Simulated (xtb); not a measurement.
# B2N2H7Br (SMILES BN[BH-]([NH3+])Br) at GFN1-xTB

What is the vertical singlet–triplet gap of B2N2H7Br at GFN1-xTB? 

Program for the calculation: xtb 6.7.1.

11 further runs of the same task are left out: 11 set aside as unsound or not needed.

## (1) The molecule

B2N2H7Br: 12 atoms, total charge 0, spin state singlet. As SMILES, `BN[BH-]([NH3+])Br`. Geometry: relaxed at GFN2-xTB. This is one conformer, not always the lowest.

Bond lengths: B1–N2 1.378 Å, N2–B3 1.498 Å, B3–N4 1.644 Å, B3–Br5 2.001 Å, B1–H6 1.172 Å, B1–H7 1.185 Å, N2–H8 1.010 Å, B3–H9 1.190 Å, N4–H10 1.020 Å, N4–H11 1.017 Å, N4–H12 1.023 Å. Some angles: B1–N2–B3 130.3°, N2–B3–N4 106.3°, N2–B3–Br5 111.7°, N4–B3–Br5 103.9°, B1–N2–H8 116.3°, B3–N2–H8 113.2°, N2–B1–H6 120.3°, N2–B1–H7 120.0°, N2–B3–H9 115.9°, N4–B3–H9 107.5°.

## (2) Energy and forces at GFN1-xTB

.CHRG

```
0
```

.UHF

```
0
```

mol.xyz

```xyz
12

B     -1.744980    -0.442870     0.141340
N     -0.856420     0.587550     0.356730
B      0.636730     0.571020     0.479790
N      1.173810    -0.574060    -0.570580
Br     1.453380     2.265950    -0.200340
H     -2.898430    -0.236080     0.127230
H     -1.342800    -1.543520    -0.037340
H     -1.258850     1.499870     0.515360
H      1.066760     0.299080     1.556070
H      1.170590    -0.192310    -1.516200
H      2.109110    -0.901520    -0.343030
H      0.491100    -1.333120    -0.509020
```

On the command line:

```
$ xtb --grad --json --gfn 1 -- mol.xyz > mol.out
```

Output:

```text
* xtb version 6.7.1
[...]
          :  # basis functions                  40          :
[...]
          :  # electrons                        30          :
[...]
          :  Hamiltonian                  GFN1-xTB          :
[...]
          :  net charge                          0          :
          :  unpaired electrons                  0          :
[...]
   *** convergence criteria satisfied after 10 iterations ***
[...]
         ::                     SUMMARY                     ::
         :::::::::::::::::::::::::::::::::::::::::::::::::::::
         :: total energy             -16.929883070403 Eh    ::
         :: gradient norm              0.027545419613 Eh/a0 ::
         :: HOMO-LUMO gap              4.866354283361 eV    ::
         ::.................................................::
         :: SCC energy               -17.089264374886 Eh    ::
         :: -> electrostatic           0.042254709734 Eh    ::
         :: repulsion energy           0.163844239488 Eh    ::
         :: dispersion energy         -0.004462934667 Eh    ::
         :: halogen bond corr.        -0.000000000339 Eh    ::
         :: add. restraining           0.000000000000 Eh    ::
         :: total charge              -0.000000000000 e     ::
         :::::::::::::::::::::::::::::::::::::::::::::::::::::
[...]
        15        2.0000           -0.3712360             -10.1018 (HOMO)
        16                         -0.1924008              -5.2355 (LUMO)
[...]
     #   Z sym  total        # sym  WBO       # sym  WBO       # sym  WBO
 ---------------------------------------------------------------------------
     1   5 B    3.467 --     2 N    1.494     6 H    0.960     7 H    0.929
     2   7 N    3.366 --     1 B    1.494     8 H    0.929     3 B    0.909
     3   5 B    3.453 --     9 H    0.942     2 N    0.909     5 Br   0.901
                             4 N    0.647
     4   7 N    3.443 --    11 H    0.934    10 H    0.929    12 H    0.910
                             3 B    0.647
     5  35 Br   1.009 --     3 B    0.901
     6   1 H    0.994 --     1 B    0.960
     7   1 H    0.986 --     1 B    0.929
     8   1 H    0.981 --     2 N    0.929
     9   1 H    0.993 --     3 B    0.942
    10   1 H    0.989 --     4 N    0.929
    11   1 H    0.970 --     4 N    0.934
[...]
          | TOTAL ENERGY              -16.929883070403 Eh   |
          | GRADIENT NORM               0.027545419613 Eh/α |
          | HOMO-LUMO GAP               4.866354283361 eV   |
           -------------------------------------------------
[...]
```

Standard error:

```text
normal termination of xtb
```

Run time: 0.03 s. Hardware: 1 thread of Intel Xeon 6975P-C (Granite Rapids), shared host.

## (3) The triplet at the same level

mol.xyz is that of step 2.

On the command line:

```
$ xtb mol.xyz --gfn 1 --grad -u 2 -P 1 | tee xtb.out
```

Output:

```text
* xtb version 6.7.1
[...]
          :  # basis functions                  40          :
[...]
          :  # electrons                        30          :
[...]
          :  Hamiltonian                  GFN1-xTB          :
[...]
          :  net charge                          0          :
          :  unpaired electrons                  2          :
[...]
   *** convergence criteria satisfied after 25 iterations ***
[...]
         ::                     SUMMARY                     ::
         :::::::::::::::::::::::::::::::::::::::::::::::::::::
         :: total energy             -16.718157203908 Eh    ::
         :: gradient norm              0.126469524909 Eh/a0 ::
         :: HOMO-LUMO gap              0.269398429579 eV    ::
         ::.................................................::
         :: SCC energy               -16.877538508391 Eh    ::
         :: -> electrostatic           0.031324376637 Eh    ::
         :: repulsion energy           0.163844239488 Eh    ::
         :: dispersion energy         -0.004462934667 Eh    ::
         :: halogen bond corr.        -0.000000000339 Eh    ::
         :: add. restraining           0.000000000000 Eh    ::
         :: total charge              -0.000000000147 e     ::
         :::::::::::::::::::::::::::::::::::::::::::::::::::::
[...]
        16        0.9946           -0.1780119              -4.8440 (HOMO)
        17        0.0054           -0.1681117              -4.5746 (LUMO)
[...]
     #   Z sym  total        # sym  WBO       # sym  WBO       # sym  WBO
 ---------------------------------------------------------------------------
     1   5 B    3.298 --     2 N    1.035     7 H    0.874     6 H    0.866
                             5 Br   0.218
     2   7 N    3.202 --     1 B    1.035     3 B    0.976     8 H    0.925
                             5 Br   0.174
     3   5 B    3.453 --     2 N    0.976     9 H    0.837     5 Br   0.820
                             4 N    0.686
     4   7 N    3.469 --    11 H    0.925    10 H    0.914    12 H    0.898
                             3 B    0.686
     5  35 Br   1.427 --     3 B    0.820     1 B    0.218     2 N    0.174
     6   1 H    0.950 --     1 B    0.866
     7   1 H    0.962 --     1 B    0.874
     8   1 H    0.977 --     2 N    0.925
     9   1 H    0.964 --     3 B    0.837
[...]
          | TOTAL ENERGY              -16.718157203908 Eh   |
          | GRADIENT NORM               0.126469524909 Eh/α |
          | HOMO-LUMO GAP               0.269398429579 eV   |
           -------------------------------------------------
[...]
```

Standard error:

```text
normal termination of xtb
```

Run time: 0.038 s. Hardware: 1 thread of Intel Xeon 6975P-C (Granite Rapids), shared host.

## (4) Results

Level: GFN1-xTB.

| quantity | value |
| --- | --- |
| singlet: total energy | -16.92988 Eh |
| singlet: dipole moment | 4.97 D |
| singlet: HOMO energy | -10.10 eV |
| singlet: LUMO energy | -5.24 eV |
| singlet: HOMO–LUMO gap | 4.87 eV |
| singlet: dispersion energy | -11.72 kJ/mol |
| singlet: largest force on an atom | 0.605 eV/Å |
| triplet: total energy | -16.71816 Eh |
| triplet: dipole moment | 3.64 D |
| triplet: HOMO energy (partly filled) | -4.84 eV |
| triplet: LUMO energy | -4.57 eV |
| triplet: dispersion energy | -11.72 kJ/mol |
| triplet: largest force on an atom | 4.556 eV/Å |
| vertical energy of the triplet above the singlet | 5.761 eV |

**Reading.** The method runs without spin polarisation, so open shells lack the exchange term that lowers high spin: such gaps come out too high and can have the wrong sign. The largest force (singlet) is 0.61 eV/Å: the shape isn't a stationary point for this species at this level. At this shape the triplet lies 5.76 eV (556 kJ/mol) above the singlet. Mulliken charges (triplet) run from -0.37 on N2 to +0.27 on B3.
